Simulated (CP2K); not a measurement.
**C3H5ClSi (SMILES C=C=C([SiH3])Cl) at PM6**

Aim: the vertical singlet–triplet gap of C3H5ClSi at PM6, from 2 runs. 

The results are computed with CP2K 2026.2.

4 further runs of the same task are left out: 2 that didn't finish, 2 set aside as unsound or not needed.

## (1) The system as given

C3H5ClSi has 10 atoms, charge 0, and is taken as a singlet. SMILES: `C=C=C([SiH3])Cl`. Geometry: relaxed at GFN2-xTB.

Bond lengths: C1–C2 1.296 Å, C2–C3 1.295 Å, C3–Si4 1.899 Å, C3–Cl5 1.759 Å, C1–H6 1.079 Å, C1–H7 1.078 Å, Si4–H8 1.459 Å, Si4–H9 1.464 Å, Si4–H10 1.464 Å. Some angles: C1–C2–C3 177.7°, C2–C3–Si4 125.1°, C2–C3–Cl5 119.1°, Si4–C3–Cl5 115.8°, C2–C1–H6 121.8°, C2–C1–H7 121.7°, C3–Si4–H8 107.4°, C3–Si4–H9 108.2°, C3–Si4–H10 108.2°, H6–C1–H7 116.5°.

## (2) Energy and gradient at PM6

File qs.inp:

```
&global
  project_name qs
  run_type ENERGY_FORCE
  print_level MEDIUM
&end global

&force_eval
  method QS
  &dft
    &qs
      method PM6
      eps_default 1.0E-10
      &se
        &coulomb
          cutoff [angstrom] 50
          rc_range [angstrom] 0
        &end coulomb
        &exchange
          cutoff [angstrom] 50
          rc_range [angstrom] 0
        &end exchange
      &end se
    &end qs
    &poisson
      periodic NONE
      poisson_solver ANALYTIC
    &end poisson
    &scf
      scf_guess ATOMIC
      eps_scf 1.0E-07
      max_scf 100
      &diagonalization
        algorithm STANDARD
      &end diagonalization
      &mixing
        method DIRECT_P_MIXING
        alpha 0.4
      &end mixing
    &end scf
    &print
      &moments
        periodic F
        reference COM
        max_moment 1
      &end moments
      &mo ON
        energies T
        occupation_numbers T
        ndigits 6
        &each
          qs_scf 0
        &end each
        add_last NUMERIC
      &end mo
      &hirshfeld OFF
      &end hirshfeld
    &end print
  &end dft
  &subsys
    &cell
      abc 19.5 21.6 20.1
      periodic NONE
    &end cell
    &coord
      C     -0.666610     2.063820    -0.546370
      C     -0.371180     0.802970    -0.583960
      C     -0.060650    -0.454580    -0.572380
      Si     0.619380    -1.396460     0.929970
      Cl    -0.271410    -1.402280    -2.039500
      H      0.059170     2.825060    -0.785760
      H     -1.651230     2.406740    -0.271820
      H      0.824410    -2.781980     0.520600
      H     -0.358960    -1.297260     2.014290
      H      1.877080    -0.766030     1.334920
    &end coord
    &topology
      &center_coordinates
      &end center_coordinates
    &end topology
  &end subsys
  &print
    &forces ON
    &end forces
  &end print
&end force_eval
```

Launch:

```sh
OMP_NUM_THREADS=1 cp2k.psmp -i qs.inp -o qs.out
```

What it wrote:

```text
CP2K| version string:                                       CP2K version 2026.2
[...]
 GLOBAL| Method name                                                        CP2K
[...]
 GLOBAL| Run type                                                   ENERGY_FORCE
[...]
                             - Atoms:                                         10
[...]
                             - Spherical basis functions:                     35
[...]
 Number of electrons:                                                         28
[...]
     1 P_Mix/Diag. 0.40E+00    0.0     0.85239786       -21.7072448614 -2.17E+01
[...]
    28 DIIS/Diag.  0.79E-07    0.0     0.00000009       -27.9829298722 -5.68E-14
  *** SCF run converged in    28 steps ***
  Core-core repulsion energy [eV]:                           1708.68980244025420
  Core Hamiltonian energy [eV]:                             -1190.09317234112109
  Two-electron integral energy [eV]:                        -2560.10175256590719
  Electronic energy [eV]:                                   -2470.14404862407491
  Total energy [eV]:                                         -761.45424618382071
  Atomic reference energy [eV]:                               762.66278912778432
  Heat of formation [kcal/mol]:                                27.86966457428585
[...]
 SE_DIPOLE| Moment [Debye]         -0.17344339      -1.12776638      -1.49898700
 SE_DIPOLE| Derivative [a.u.]       0.00000000       0.00000000       0.00000000
 ENERGY| Total FORCE_EVAL ( QS ) energy [hartree]            -27.982929872210654
 FORCES| Atomic forces [hartree/bohr]
 FORCES|   Atom     x               y               z               |f|
 FORCES|      1 -4.30328545E-04  2.32402629E-03  1.29426857E-04   2.36707249E-03
 FORCES|      2  5.06740564E-05 -4.94920781E-05 -5.47241230E-04   5.51806388E-04
 FORCES|      3  5.73849951E-03 -2.12441309E-02  2.27327532E-03   2.21226412E-02
 FORCES|      4 -6.97345478E-03  9.81444574E-03 -1.56097193E-02   1.97133394E-02
 FORCES|      5  9.60171575E-04  5.34179527E-03  7.41890699E-03   9.19221883E-03
 FORCES|      6 -1.31595924E-04  4.76913747E-03 -3.81425111E-04   4.78617538E-03
 FORCES|      7 -2.39900110E-03  4.51420082E-03  2.96751287E-04   5.12067150E-03
 FORCES|      8  1.66543859E-03 -6.98835773E-03  6.40350626E-05   7.18435313E-03
 FORCES|      9 -3.27690308E-03 -1.92283582E-04  4.41208163E-03   5.49923005E-03
 FORCES|     10  4.79649969E-03  1.71065866E-03  1.94390846E-03   5.45082952E-03
 FORCES| Sum    -5.55111512E-17  2.01227923E-16  9.57567359E-16
 FORCES| Total atomic force                                       9.80055821E-16
[...]
```

Wall time 0.51 s (1 thread of Arm Neoverse N1, shared host); peak memory 0.14 GiB.

## (3) The triplet

File run.inp:

```
&global
 project_name run
 run_type ENERGY_FORCE
 print_level MEDIUM
&end

&force_eval
 method QS
 &dft
  charge 0
  multiplicity 3
  uks T
  &qs
   method PM6
   eps_default 1.0E-10
   &se
    &coulomb
     cutoff [angstrom] 50
     rc_range [angstrom] 0
    &end
    &exchange
     cutoff [angstrom] 50
     rc_range [angstrom] 0
    &end
   &end
  &end
  # isolated system
  &poisson
   periodic NONE
   poisson_solver ANALYTIC
  &end
  &scf
   scf_guess ATOMIC
   eps_scf 1.0E-07
   max_scf 40
   &ot ON
    minimizer CG
    preconditioner FULL_SINGLE_INVERSE
   &end
   &outer_scf
    eps_scf 1.0E-07
    max_scf 10
   &end
  &end
  # extra output
  &print
   &moments
    periodic F
    reference COM
    max_moment 1
   &end
   &mo_cubes
    nlumo 3
    nhomo -1
    write_cube F
   &end
   &hirshfeld OFF
   &end
  &end
 &end
 &subsys
  # box in angstrom
  &cell
   abc [angstrom] 19.5 21.6 20.1
   periodic NONE
  &end
  &coord
   C     -0.666610     2.063820    -0.546370
   C     -0.371180     0.802970    -0.583960
   C     -0.060650    -0.454580    -0.572380
   Si     0.619380    -1.396460     0.929970
   Cl    -0.271410    -1.402280    -2.039500
   H      0.059170     2.825060    -0.785760
   H     -1.651230     2.406740    -0.271820
   H      0.824410    -2.781980     0.520600
   H     -0.358960    -1.297260     2.014290
   H      1.877080    -0.766030     1.334920
  &end
  &topology
   &center_coordinates
   &end
  &end
 &end
 &print
  &forces ON
  &end
 &end
&end
```

Launch:

```sh
OMP_NUM_THREADS=1 cp2k.psmp run.inp > run.out
```

What it wrote:

```text
CP2K| version string:                                       CP2K version 2026.2
[...]
 GLOBAL| Method name                                                        CP2K
[...]
 GLOBAL| Run type                                                   ENERGY_FORCE
[...]
                             - Atoms:                                         10
[...]
                             - Spherical basis functions:                     35
[...]
 Number of electrons:                                                         15
[...]
     1 OT CG       0.80E-01    0.0     0.10068227       -22.9314159465 -2.29E+01
[...]
    35 OT CG       0.63E+00    0.0     0.00000009       -27.8946841584 -5.14E-12
  *** SCF run converged in    35 steps ***
  Core-core repulsion energy [eV]:                           1708.68980244025420
  Core Hamiltonian energy [eV]:                             -1185.29730795524733
  Two-electron integral energy [eV]:                        -2564.89090535218929
  Electronic energy [eV]:                                   -2467.74276063134221
  Total energy [eV]:                                         -759.05295819108790
  Atomic reference energy [eV]:                               762.66278912778432
  Heat of formation [kcal/mol]:                                83.24468557621786
[...]
 SE_DIPOLE| Moment [Debye]         -0.25436218      -0.33329434      -1.11996537
 SE_DIPOLE| Derivative [a.u.]       0.00000000       0.00000000       0.00000000
 *** WARNING in qs_scf_post_se.F:140 :: Printing of MO cube files not ***
 *** implemented for Semi-Empirical method.                           ***
 ENERGY| Total FORCE_EVAL ( QS ) energy [hartree]            -27.894684158383079
 FORCES| Atomic forces [hartree/bohr]
 FORCES|   Atom     x               y               z               |f|
 FORCES|      1  1.69950273E-03 -6.96996250E-03 -4.96176658E-04   7.19130573E-03
 FORCES|      2 -3.70147685E-02  1.46989305E-01 -4.15525798E-03   1.51635138E-01
 FORCES|      3  3.97671941E-02 -1.70953472E-01 -6.27201505E-03   1.75629888E-01
 FORCES|      4 -6.50257356E-03  9.28443269E-03 -1.44409325E-02   1.83582321E-02
 FORCES|      5  2.20719411E-03  1.61502322E-02  2.03629682E-02   2.60835615E-02
 FORCES|      6  5.23174590E-04  5.43301114E-03 -4.91084644E-04   5.48019031E-03
 FORCES|      7 -3.23055650E-03  4.79775473E-03  6.07565536E-04   5.81584745E-03
 FORCES|      8  1.47690347E-03 -6.76985152E-03 -4.02498928E-04   6.94075924E-03
 FORCES|      9 -3.80848253E-03 -9.65224646E-06  3.97352808E-03   5.50395837E-03
 FORCES|     10  4.88241202E-03  2.04820186E-03  1.31390393E-03   5.45521966E-03
 FORCES| Sum     4.44089210E-16  2.94902991E-16  7.07767178E-16
 FORCES| Total atomic force                                       8.86068496E-16
[...]
```

Run time: 2.7 s. Hardware: 1 thread of Arm Neoverse N1, shared host; peak memory 0.14 GiB.

## (4) What came out

At PM6:

```
                                          quantity          value
                             singlet: total energy   -27.98293 Eh
                            singlet: dipole moment         1.88 D
                              singlet: HOMO energy       -9.76 eV
singlet: heat of formation at this unrelaxed shape  27.9 kcal/mol
                 singlet: largest force on an atom     1.138 eV/Å
                             triplet: total energy   -27.89468 Eh
                            triplet: dipole moment         1.20 D
triplet: heat of formation at this unrelaxed shape  83.2 kcal/mol
                 triplet: largest force on an atom     9.031 eV/Å
  vertical energy of the triplet above the singlet       2.401 eV
```

**Reading.** At this shape the triplet lies 2.40 eV (232 kJ/mol) above the singlet. The largest force (singlet) is 1.14 eV/Å: the shape isn't a stationary point for this species at this level.
